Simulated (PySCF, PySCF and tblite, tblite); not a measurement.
# C7H14O: conformers and averaged spectra, part 2 of 4

PySCF and tblite. Atoms count from 0. Earlier steps stand in the parts before.

## 5. Shieldings, conformer 1: mPW1PW91/pcSseg-1 in tetrahydrofuran

Job settings and geometry (Å):

```
{"job": {"xc": "mPW1PW91", "basis": "pcSseg-1", "solvent": "tetrahydrofuran", "kind": "nmr", "pop": true}, "charge": 0, "multiplicity": 1}
C      2.871061     0.705356    -0.145011
C      1.916225    -0.458573    -0.377502
C      0.477411    -0.097296    -0.008189
C     -0.452048    -1.315096    -0.078925
C     -1.889110    -0.894286     0.221612
C     -2.285810     0.237163    -0.723468
C     -1.255614     1.361947    -0.616073
O      0.045539     0.913112    -0.902849
H      2.534081     1.571525    -0.707457
H      2.904976     0.968068     0.910423
H      3.875670     0.444294    -0.469060
H      2.224784    -1.321722     0.215504
H      1.934139    -0.739234    -1.431520
H      0.452281     0.305478     1.021410
H     -0.397438    -1.736539    -1.084805
H     -0.117103    -2.071285     0.632497
H     -1.957811    -0.545308     1.255576
H     -2.565338    -1.743597     0.106690
H     -3.276452     0.621836    -0.477616
H     -2.300346    -0.132609    -1.750441
H     -1.461325     2.153569    -1.340382
H     -1.288184     1.792582     0.398831
```

What it wrote:

```text
coarse grid: 17368 points
cycle   1  E = -350.1364708861  dE =  8.943e-01  |g| = 6.257e-01  |ddm| = 3.980e+00
cycle   2  E = -350.0879355707  dE =  4.854e-02  |g| = 8.244e-01  |ddm| = 1.216e+00
cycle   3  E = -350.2187321650  dE = -1.308e-01  |g| = 9.636e-02  |ddm| = 7.698e-01
cycle   4  E = -350.2202735343  dE = -1.541e-03  |g| = 3.457e-02  |ddm| = 8.703e-02
cycle   5  E = -350.2205354587  dE = -2.619e-04  |g| = 5.507e-03  |ddm| = 2.965e-02
cycle   6  E = -350.2205413815  dE = -5.923e-06  |g| = 1.070e-03  |ddm| = 5.413e-03
final grid: 164872 points
cycle   7  E = -350.2844156658  dE = -6.245e-05  |g| = 9.396e-03  |ddm| = 3.674e-02
cycle   8  E = -350.2844021841  dE =  1.348e-05  |g| = 1.277e-02  |ddm| = 1.584e-02
cycle   9  E = -350.2844347702  dE = -3.259e-05  |g| = 1.166e-03  |ddm| = 8.836e-03
cycle  10  E = -350.2844350407  dE = -2.705e-07  |g| = 2.043e-04  |ddm| = 1.138e-03
cycle  11  E = -350.2844350489  dE = -8.118e-09  |g| = 4.824e-05  |ddm| = 2.293e-04
cycle  12  E = -350.2844350493  dE = -4.402e-10  |g| = 1.698e-05  |ddm| = 5.377e-05
converged SCF energy = -350.2844350493

GIAO shielding tensors (ppm)
atom      isotropic    diamagn.    paramagn.     s11        s22        s33       span
  0 C      173.084     245.864     -72.780    158.528    173.916    186.808     28.281
  1 C      151.767     247.674     -95.907    138.371    144.836    172.094     33.723
  2 C      103.502     248.041    -144.538     88.686     96.035    125.786     37.100
  3 C      149.406     249.422    -100.016    138.495    148.472    161.251     22.756
  4 C      158.497     247.727     -89.231    154.115    158.244    163.131      9.016
  5 C      155.916     249.810     -93.894    147.161    155.744    164.843     17.681
  6 C      114.161     243.714    -129.553     89.094    100.508    152.880     63.786
  7 O      269.986     400.983    -130.997    234.029    253.071    322.860     88.830
  8 H       30.359      30.245       0.114     25.027     30.794     35.256     10.229
  9 H       30.964      29.583       1.381     26.669     28.946     37.277     10.609
 10 H       30.750      27.034       3.717     25.943     27.883     38.425     12.482
 11 H       30.362      31.326      -0.964     25.078     30.605     35.403     10.325
 12 H       30.383      31.829      -1.446     26.092     30.549     34.509      8.417
 13 H       28.690      34.428      -5.738     25.893     28.487     31.690      5.798
 14 H       30.518      32.678      -2.160     26.555     30.284     34.715      8.159
 15 H       30.324      32.248      -1.924     25.531     29.624     35.817     10.286
 16 H       30.241      31.346      -1.105     26.877     28.171     35.675      8.798
 17 H       29.896      29.554       0.342     25.057     27.460     37.170     12.112
 18 H       30.355      28.947       1.407     26.121     27.575     37.368     11.247
 19 H       30.235      30.531      -0.296     27.025     27.827     35.853      8.829
 20 H       27.544      29.106      -1.561     22.557     26.899     33.177     10.620
 21 H       28.147      30.678      -2.531     23.033     27.841     33.568     10.535
```

It took 36 s on 1 thread of Arm Neoverse V1, shared host; peak memory 1.1 GiB.

Key values: HOMO -7.15 eV, LUMO 1.76 eV; dipole 1.77 D.

## 6. Single-point energy, conformer 1: B3LYP/def2-SVP in tetrahydrofuran

Changed since step 5:

```diff
@@ -1,2 +1,2 @@
-{"job": {"xc": "mPW1PW91", "basis": "pcSseg-1", "solvent": "tetrahydrofuran", "kind": "nmr", "pop": true}, "charge": 0, "multiplicity": 1}
+{"job": {"xc": "B3LYP", "basis": "def2-SVP", "solvent": "tetrahydrofuran", "kind": "sp"}, "charge": 0, "multiplicity": 1}
 C      2.871061     0.705356    -0.145011
```

What it wrote:

```text
coarse grid: 17368 points
cycle   1  E = -349.9747670654  dE =  7.851e-01  |g| = 6.598e-01  |ddm| = 4.696e+00
cycle   2  E = -349.8972136221  dE =  7.755e-02  |g| = 9.223e-01  |ddm| = 1.831e+00
cycle   3  E = -350.0715363878  dE = -1.743e-01  |g| = 1.071e-01  |ddm| = 1.174e+00
cycle   4  E = -350.0735791767  dE = -2.043e-03  |g| = 3.939e-02  |ddm| = 1.328e-01
cycle   5  E = -350.0739317057  dE = -3.525e-04  |g| = 6.351e-03  |ddm| = 4.307e-02
cycle   6  E = -350.0739401562  dE = -8.451e-06  |g| = 1.276e-03  |ddm| = 8.917e-03
final grid: 164872 points
cycle   7  E = -350.1500665655  dE = -6.292e-05  |g| = 7.569e-03  |ddm| = 5.095e-02
cycle   8  E = -350.1500573059  dE =  9.260e-06  |g| = 9.997e-03  |ddm| = 1.753e-02
cycle   9  E = -350.1500809916  dE = -2.369e-05  |g| = 9.716e-04  |ddm| = 9.704e-03
cycle  10  E = -350.1500811690  dE = -1.774e-07  |g| = 2.249e-04  |ddm| = 1.230e-03
cycle  11  E = -350.1500811785  dE = -9.500e-09  |g| = 4.450e-05  |ddm| = 2.843e-04
cycle  12  E = -350.1500811789  dE = -3.794e-10  |g| = 1.702e-05  |ddm| = 6.691e-05
converged SCF energy = -350.1500811789
```

Wall time 15 s (1 thread of Arm Neoverse V1, shared host); peak memory 0.81 GiB.

Key values: HOMO -6.75 eV, LUMO 1.72 eV; dipole 1.63 D.

## 7. Shieldings, conformer 2: mPW1PW91/pcSseg-1 in tetrahydrofuran

Job settings and geometry (Å):

```
{"job": {"xc": "mPW1PW91", "basis": "pcSseg-1", "solvent": "tetrahydrofuran", "kind": "nmr", "pop": false}, "charge": 0, "multiplicity": 1}
C     -2.928841    -0.021710    -0.068292
C     -1.785161     0.713111     0.617754
C     -0.415064     0.397104     0.015328
C      0.062721    -1.025308     0.326713
C      1.470991    -1.237094    -0.225700
C      2.392253    -0.149482     0.320468
C      1.785927     1.218753     0.008622
O      0.490346     1.354654     0.540081
H     -2.844255    -1.096803     0.068325
H     -3.879935     0.298485     0.349707
H     -2.934517     0.191044    -1.135120
H     -1.763950     0.468485     1.680798
H     -1.935751     1.790503     0.531085
H     -0.462173     0.520994    -1.082723
H      0.071526    -1.159935     1.410348
H     -0.626169    -1.748987    -0.109197
H      1.445984    -1.178439    -1.317316
H      1.841475    -2.226149     0.050720
H      3.386341    -0.220316    -0.122921
H      2.484382    -0.257942     1.402754
H      2.374843     2.021843     0.457694
H      1.758615     1.366576    -1.084087
```

What it wrote:

```text
coarse grid: 17368 points
cycle   1  E = -350.1363762243  dE =  8.918e-01  |g| = 6.229e-01  |ddm| = 3.977e+00
cycle   2  E = -350.0918089976  dE =  4.457e-02  |g| = 8.111e-01  |ddm| = 1.241e+00
cycle   3  E = -350.2176289160  dE = -1.258e-01  |g| = 9.342e-02  |ddm| = 7.810e-01
cycle   4  E = -350.2190433228  dE = -1.414e-03  |g| = 3.544e-02  |ddm| = 8.709e-02
cycle   5  E = -350.2193201027  dE = -2.768e-04  |g| = 5.325e-03  |ddm| = 3.118e-02
cycle   6  E = -350.2193256866  dE = -5.584e-06  |g| = 9.542e-04  |ddm| = 5.199e-03
final grid: 164872 points
cycle   7  E = -350.2835943837  dE = -6.682e-05  |g| = 9.630e-03  |ddm| = 3.489e-02
cycle   8  E = -350.2835793582  dE =  1.503e-05  |g| = 1.321e-02  |ddm| = 1.663e-02
cycle   9  E = -350.2836145283  dE = -3.517e-05  |g| = 1.170e-03  |ddm| = 9.497e-03
cycle  10  E = -350.2836147950  dE = -2.667e-07  |g| = 2.323e-04  |ddm| = 1.206e-03
cycle  11  E = -350.2836148056  dE = -1.054e-08  |g| = 5.156e-05  |ddm| = 2.499e-04
cycle  12  E = -350.2836148061  dE = -5.092e-10  |g| = 1.933e-05  |ddm| = 5.887e-05
converged SCF energy = -350.2836148061

GIAO shielding tensors (ppm)
atom      isotropic    diamagn.    paramagn.     s11        s22        s33       span
  0 C      174.513     246.771     -72.258    165.046    171.757    186.736     21.690
  1 C      151.991     247.108     -95.117    136.353    147.250    172.370     36.018
  2 C      102.616     247.069    -144.453     78.252     94.208    135.387     57.135
  3 C      152.247     250.809     -98.562    137.464    154.413    164.864     27.399
  4 C      158.854     247.616     -88.762    154.144    158.198    164.219     10.075
  5 C      155.830     249.646     -93.817    147.256    155.516    164.716     17.460
  6 C      114.086     243.672    -129.586     89.808     99.813    152.636     62.828
  7 O      264.427     400.505    -136.078    240.554    261.175    291.551     50.997
  8 H       30.817      30.189       0.628     25.722     30.624     36.104     10.382
  9 H       30.623      26.947       3.676     25.942     27.634     38.293     12.351
 10 H       30.962      29.812       1.150     26.565     29.108     37.212     10.647
 11 H       30.441      31.811      -1.370     26.523     30.160     34.641      8.118
 12 H       30.127      31.335      -1.208     25.179     29.993     35.208     10.030
 13 H       28.663      34.042      -5.379     26.342     27.885     31.763      5.421
 14 H       30.777      33.243      -2.466     26.686     30.489     35.156      8.469
 15 H       30.022      33.151      -3.129     24.565     30.397     35.104     10.539
 16 H       30.307      31.529      -1.223     26.766     28.367     35.787      9.021
 17 H       29.852      29.957      -0.105     24.930     27.587     37.040     12.111
 18 H       30.354      28.869       1.485     26.116     27.563     37.382     11.266
 19 H       30.216      30.530      -0.313     27.006     27.797     35.846      8.839
 20 H       27.580      28.674      -1.094     22.640     26.768     33.332     10.692
 21 H       28.102      30.222      -2.120     23.138     27.603     33.566     10.428
```

Wall time 35 s (1 thread of Arm Neoverse V1, shared host); peak memory 1.1 GiB.

In short: HOMO -7.16 eV, LUMO 1.79 eV; dipole 1.75 D.

## 8. Single-point energy, conformer 2: B3LYP/def2-SVP in tetrahydrofuran

Changed since step 7:

```diff
@@ -1,2 +1,2 @@
-{"job": {"xc": "mPW1PW91", "basis": "pcSseg-1", "solvent": "tetrahydrofuran", "kind": "nmr", "pop": false}, "charge": 0, "multiplicity": 1}
+{"job": {"xc": "B3LYP", "basis": "def2-SVP", "solvent": "tetrahydrofuran", "kind": "sp"}, "charge": 0, "multiplicity": 1}
 C     -2.928841    -0.021710    -0.068292
```

What it wrote:

```text
coarse grid: 17368 points
cycle   1  E = -349.9739513109  dE =  7.826e-01  |g| = 6.590e-01  |ddm| = 4.695e+00
cycle   2  E = -349.9013507683  dE =  7.260e-02  |g| = 9.098e-01  |ddm| = 1.960e+00
cycle   3  E = -350.0701485008  dE = -1.688e-01  |g| = 1.035e-01  |ddm| = 1.257e+00
cycle   4  E = -350.0720080067  dE = -1.860e-03  |g| = 4.037e-02  |ddm| = 1.318e-01
cycle   5  E = -350.0723801623  dE = -3.722e-04  |g| = 6.109e-03  |ddm| = 4.550e-02
cycle   6  E = -350.0723880228  dE = -7.860e-06  |g| = 1.142e-03  |ddm| = 8.747e-03
final grid: 164872 points
cycle   7  E = -350.1489790291  dE = -6.639e-05  |g| = 7.681e-03  |ddm| = 4.953e-02
cycle   8  E = -350.1489689243  dE =  1.010e-05  |g| = 1.024e-02  |ddm| = 1.810e-02
cycle   9  E = -350.1489939275  dE = -2.500e-05  |g| = 9.934e-04  |ddm| = 1.021e-02
cycle  10  E = -350.1489941119  dE = -1.843e-07  |g| = 2.393e-04  |ddm| = 1.388e-03
cycle  11  E = -350.1489941225  dE = -1.066e-08  |g| = 4.570e-05  |ddm| = 3.023e-04
cycle  12  E = -350.1489941229  dE = -4.038e-10  |g| = 1.899e-05  |ddm| = 6.759e-05
converged SCF energy = -350.1489941229
```

It took 14 s on 1 thread of Arm Neoverse V1, shared host; peak memory 0.81 GiB.

In short: HOMO -6.75 eV, LUMO 1.74 eV; dipole 1.60 D.

## 9. Shieldings, conformer 3: mPW1PW91/pcSseg-1 in tetrahydrofuran

Job settings and geometry (Å):

```
{"job": {"xc": "mPW1PW91", "basis": "pcSseg-1", "solvent": "tetrahydrofuran", "kind": "nmr", "pop": false}, "charge": 0, "multiplicity": 1}
C      2.591625     0.460097    -0.403504
C      1.931708    -0.574349     0.500553
C      0.402657    -0.487235     0.508762
C     -0.233195    -0.745913    -0.861852
C     -1.751652    -0.622537    -0.751817
C     -2.095545     0.746542    -0.169682
C     -1.346840     0.934011     1.150443
O      0.043495     0.793934     0.995938
H      2.200661     1.446604    -0.171411
H      3.667085     0.462863    -0.242050
H      2.406461     0.243514    -1.452481
H      2.272885    -0.415158     1.524932
H      2.220667    -1.582526     0.196988
H      0.016728    -1.250081     1.212403
H      0.134405    -0.004106    -1.571346
H      0.050515    -1.739232    -1.212989
H     -2.136246    -1.406133    -0.093176
H     -2.215550    -0.747678    -1.732163
H     -3.168637     0.839666     0.002491
H     -1.785799     1.527052    -0.867240
H     -1.499962     1.939533     1.549233
H     -1.715876     0.200518     1.887120
```

What it wrote:

```text
coarse grid: 17368 points
cycle   1  E = -350.1332823148  dE =  8.961e-01  |g| = 6.278e-01  |ddm| = 3.976e+00
cycle   2  E = -350.0830648921  dE =  5.022e-02  |g| = 8.302e-01  |ddm| = 1.243e+00
cycle   3  E = -350.2160652035  dE = -1.330e-01  |g| = 9.346e-02  |ddm| = 7.952e-01
cycle   4  E = -350.2174767558  dE = -1.412e-03  |g| = 3.572e-02  |ddm| = 8.810e-02
cycle   5  E = -350.2177546642  dE = -2.779e-04  |g| = 5.803e-03  |ddm| = 3.124e-02
cycle   6  E = -350.2177613466  dE = -6.682e-06  |g| = 9.838e-04  |ddm| = 5.736e-03
final grid: 164872 points
cycle   7  E = -350.2828548801  dE = -8.454e-05  |g| = 9.438e-03  |ddm| = 4.246e-02
cycle   8  E = -350.2828426206  dE =  1.226e-05  |g| = 1.247e-02  |ddm| = 1.645e-02
cycle   9  E = -350.2828750181  dE = -3.240e-05  |g| = 1.180e-03  |ddm| = 8.989e-03
cycle  10  E = -350.2828752712  dE = -2.530e-07  |g| = 3.156e-04  |ddm| = 1.236e-03
cycle  11  E = -350.2828752905  dE = -1.935e-08  |g| = 5.846e-05  |ddm| = 3.285e-04
cycle  12  E = -350.2828752912  dE = -6.416e-10  |g| = 2.005e-05  |ddm| = 6.932e-05
converged SCF energy = -350.2828752912

GIAO shielding tensors (ppm)
atom      isotropic    diamagn.    paramagn.     s11        s22        s33       span
  0 C      177.889     247.515     -69.626    170.646    177.367    185.653     15.007
  1 C      154.096     246.866     -92.770    141.640    150.179    170.470     28.830
  2 C      105.597     247.045    -141.448     86.172     97.373    133.248     47.076
  3 C      154.711     250.191     -95.479    144.742    157.762    161.631     16.889
  4 C      158.393     247.671     -89.278    153.961    158.467    162.751      8.790
  5 C      156.274     249.365     -93.090    147.642    155.281    165.900     18.258
  6 C      113.929     243.002    -129.073     88.742     99.909    153.137     64.395
  7 O      273.141     400.904    -127.763    236.444    285.342    297.637     61.193
  8 H       30.583      31.092      -0.510     25.185     31.077     35.486     10.301
  9 H       30.932      27.558       3.375     26.112     27.997     38.688     12.576
 10 H       30.820      30.516       0.304     25.829     30.274     36.356     10.527
 11 H       29.988      30.701      -0.712     24.969     29.010     35.986     11.017
 12 H       30.316      30.680      -0.364     26.077     28.715     36.156     10.079
 13 H       28.279      33.212      -4.933     25.790     27.319     31.728      5.937
 14 H       30.247      33.390      -3.143     25.629     30.800     34.311      8.682
 15 H       30.527      32.396      -1.869     25.299     29.733     36.550     11.251
 16 H       30.249      31.170      -0.921     26.817     28.063     35.867      9.049
 17 H       29.839      29.810       0.029     25.035     27.437     37.046     12.010
 18 H       30.386      28.893       1.493     26.150     27.572     37.436     11.287
 19 H       30.259      30.911      -0.651     27.299     27.781     35.698      8.399
 20 H       27.527      28.904      -1.377     22.544     26.734     33.303     10.759
 21 H       28.064      29.925      -1.861     22.954     27.525     33.711     10.757
```

It took 34 s on 1 thread of Arm Neoverse V1, shared host; peak memory 1.1 GiB.

In short: HOMO -7.15 eV, LUMO 1.71 eV; dipole 1.76 D.

## 10. Single-point energy, conformer 3: B3LYP/def2-SVP in tetrahydrofuran

Changed since step 9:

```diff
@@ -1,2 +1,2 @@
-{"job": {"xc": "mPW1PW91", "basis": "pcSseg-1", "solvent": "tetrahydrofuran", "kind": "nmr", "pop": false}, "charge": 0, "multiplicity": 1}
+{"job": {"xc": "B3LYP", "basis": "def2-SVP", "solvent": "tetrahydrofuran", "kind": "sp"}, "charge": 0, "multiplicity": 1}
 C      2.591625     0.460097    -0.403504
```

What it wrote:

```text
coarse grid: 17368 points
cycle   1  E = -349.9715464102  dE =  7.864e-01  |g| = 6.619e-01  |ddm| = 4.694e+00
cycle   2  E = -349.8920306684  dE =  7.952e-02  |g| = 9.281e-01  |ddm| = 1.844e+00
cycle   3  E = -350.0688719879  dE = -1.768e-01  |g| = 1.039e-01  |ddm| = 1.187e+00
cycle   4  E = -350.0707438598  dE = -1.872e-03  |g| = 4.072e-02  |ddm| = 1.327e-01
cycle   5  E = -350.0711182537  dE = -3.744e-04  |g| = 6.723e-03  |ddm| = 4.492e-02
cycle   6  E = -350.0711278756  dE = -9.622e-06  |g| = 1.181e-03  |ddm| = 9.368e-03
final grid: 164872 points
cycle   7  E = -350.1483588576  dE = -7.807e-05  |g| = 7.680e-03  |ddm| = 6.076e-02
cycle   8  E = -350.1483503041  dE =  8.553e-06  |g| = 9.817e-03  |ddm| = 1.822e-02
cycle   9  E = -350.1483741968  dE = -2.389e-05  |g| = 8.767e-04  |ddm| = 9.945e-03
cycle  10  E = -350.1483743278  dE = -1.309e-07  |g| = 3.063e-04  |ddm| = 1.198e-03
cycle  11  E = -350.1483743454  dE = -1.761e-08  |g| = 4.901e-05  |ddm| = 3.706e-04
cycle  12  E = -350.1483743458  dE = -4.452e-10  |g| = 1.878e-05  |ddm| = 7.512e-05
converged SCF energy = -350.1483743458
```

Run time: 14 s. Hardware: 1 thread of Arm Neoverse V1, shared host; peak memory 0.81 GiB.

Key values: HOMO -6.75 eV, LUMO 1.67 eV; dipole 1.61 D.

## 11. Shieldings, conformer 4: mPW1PW91/pcSseg-1 in tetrahydrofuran

Job settings and geometry (Å):

```
{"job": {"xc": "mPW1PW91", "basis": "pcSseg-1", "solvent": "tetrahydrofuran", "kind": "nmr", "pop": false}, "charge": 0, "multiplicity": 1}
C      2.672029     0.559623    -0.451961
C      1.489160    -0.339156    -0.791412
C      0.507210    -0.440735     0.387770
C     -0.651365    -1.409207     0.102540
C     -1.661697    -0.797787    -0.866021
C     -2.118101     0.551207    -0.317152
C     -0.893811     1.429973    -0.063681
O      0.025880     0.822746     0.816030
H      3.326579     0.673983    -1.313205
H      2.318908     1.541563    -0.146418
H      3.247515     0.136029     0.368156
H      1.842146    -1.344990    -1.026757
H      0.979612     0.049307    -1.674026
H      1.068329    -0.805325     1.257822
H     -0.253289    -2.344335    -0.293771
H     -1.157961    -1.626023     1.045749
H     -2.515286    -1.468266    -0.985125
H     -1.206164    -0.661439    -1.849065
H     -2.648584     0.399056     0.624958
H     -2.788674     1.052092    -1.016736
H     -0.413255     1.677642    -1.021437
H     -1.179591     2.363428     0.427854
```

What it wrote:

```text
coarse grid: 17368 points
cycle   1  E = -350.1330782420  dE =  8.864e-01  |g| = 6.244e-01  |ddm| = 3.979e+00
cycle   2  E = -350.0890278155  dE =  4.405e-02  |g| = 8.099e-01  |ddm| = 1.198e+00
cycle   3  E = -350.2147687297  dE = -1.257e-01  |g| = 9.379e-02  |ddm| = 7.529e-01
cycle   4  E = -350.2161913659  dE = -1.423e-03  |g| = 3.527e-02  |ddm| = 8.601e-02
cycle   5  E = -350.2164611049  dE = -2.697e-04  |g| = 6.255e-03  |ddm| = 3.166e-02
cycle   6  E = -350.2164687620  dE = -7.657e-06  |g| = 1.354e-03  |ddm| = 6.541e-03
final grid: 164872 points
cycle   7  E = -350.2803914161  dE = -6.765e-05  |g| = 9.913e-03  |ddm| = 3.510e-02
cycle   8  E = -350.2803753372  dE =  1.608e-05  |g| = 1.358e-02  |ddm| = 1.716e-02
cycle   9  E = -350.2804129775  dE = -3.764e-05  |g| = 1.160e-03  |ddm| = 9.737e-03
cycle  10  E = -350.2804132333  dE = -2.558e-07  |g| = 2.655e-04  |ddm| = 1.175e-03
cycle  11  E = -350.2804132468  dE = -1.352e-08  |g| = 5.133e-05  |ddm| = 2.749e-04
cycle  12  E = -350.2804132473  dE = -4.950e-10  |g| = 1.780e-05  |ddm| = 6.211e-05
converged SCF energy = -350.2804132473

GIAO shielding tensors (ppm)
atom      isotropic    diamagn.    paramagn.     s11        s22        s33       span
  0 C      173.637     245.770     -72.133    160.981    172.625    187.304     26.322
  1 C      161.648     250.360     -88.712    137.904    170.068    176.973     39.069
  2 C      109.245     244.941    -135.696     86.156    105.926    135.653     49.497
  3 C      152.553     248.635     -96.083    139.948    153.127    164.583     24.635
  4 C      164.057     248.136     -84.079    155.424    166.975    169.772     14.347
  5 C      155.979     249.262     -93.282    148.403    155.282    164.254     15.851
  6 C      123.481     244.122    -120.641     99.250    115.400    155.793     56.543
  7 O      298.655     399.760    -101.105    262.268    299.081    334.616     72.348
  8 H       30.684      27.666       3.018     25.852     27.948     38.251     12.399
  9 H       30.471      30.397       0.074     25.086     30.861     35.465     10.379
 10 H       30.952      29.132       1.820     26.615     28.379     37.861     11.247
 11 H       30.842      31.932      -1.090     25.006     30.896     36.623     11.617
 12 H       29.381      32.945      -3.564     24.883     30.658     32.601      7.718
 13 H       28.036      32.938      -4.903     25.457     26.289     32.361      6.904
 14 H       30.400      31.649      -1.250     26.384     28.630     36.186      9.802
 15 H       29.868      31.672      -1.804     25.840     28.070     35.694      9.854
 16 H       30.152      29.473       0.679     25.295     27.514     37.648     12.353
 17 H       30.069      31.498      -1.429     26.381     29.211     34.614      8.233
 18 H       30.154      30.412      -0.259     26.508     27.921     36.031      9.522
 19 H       30.343      29.201       1.142     26.314     27.459     37.257     10.943
 20 H       27.943      31.222      -3.279     23.380     27.853     32.596      9.216
 21 H       28.022      29.417      -1.395     23.003     27.018     34.046     11.042
```

It took 35 s on 1 thread of Arm Neoverse V1, shared host; peak memory 1.1 GiB.

This run: HOMO -7.13 eV, LUMO 1.59 eV; dipole 1.88 D.

(Part 2 of 4 ends here.)
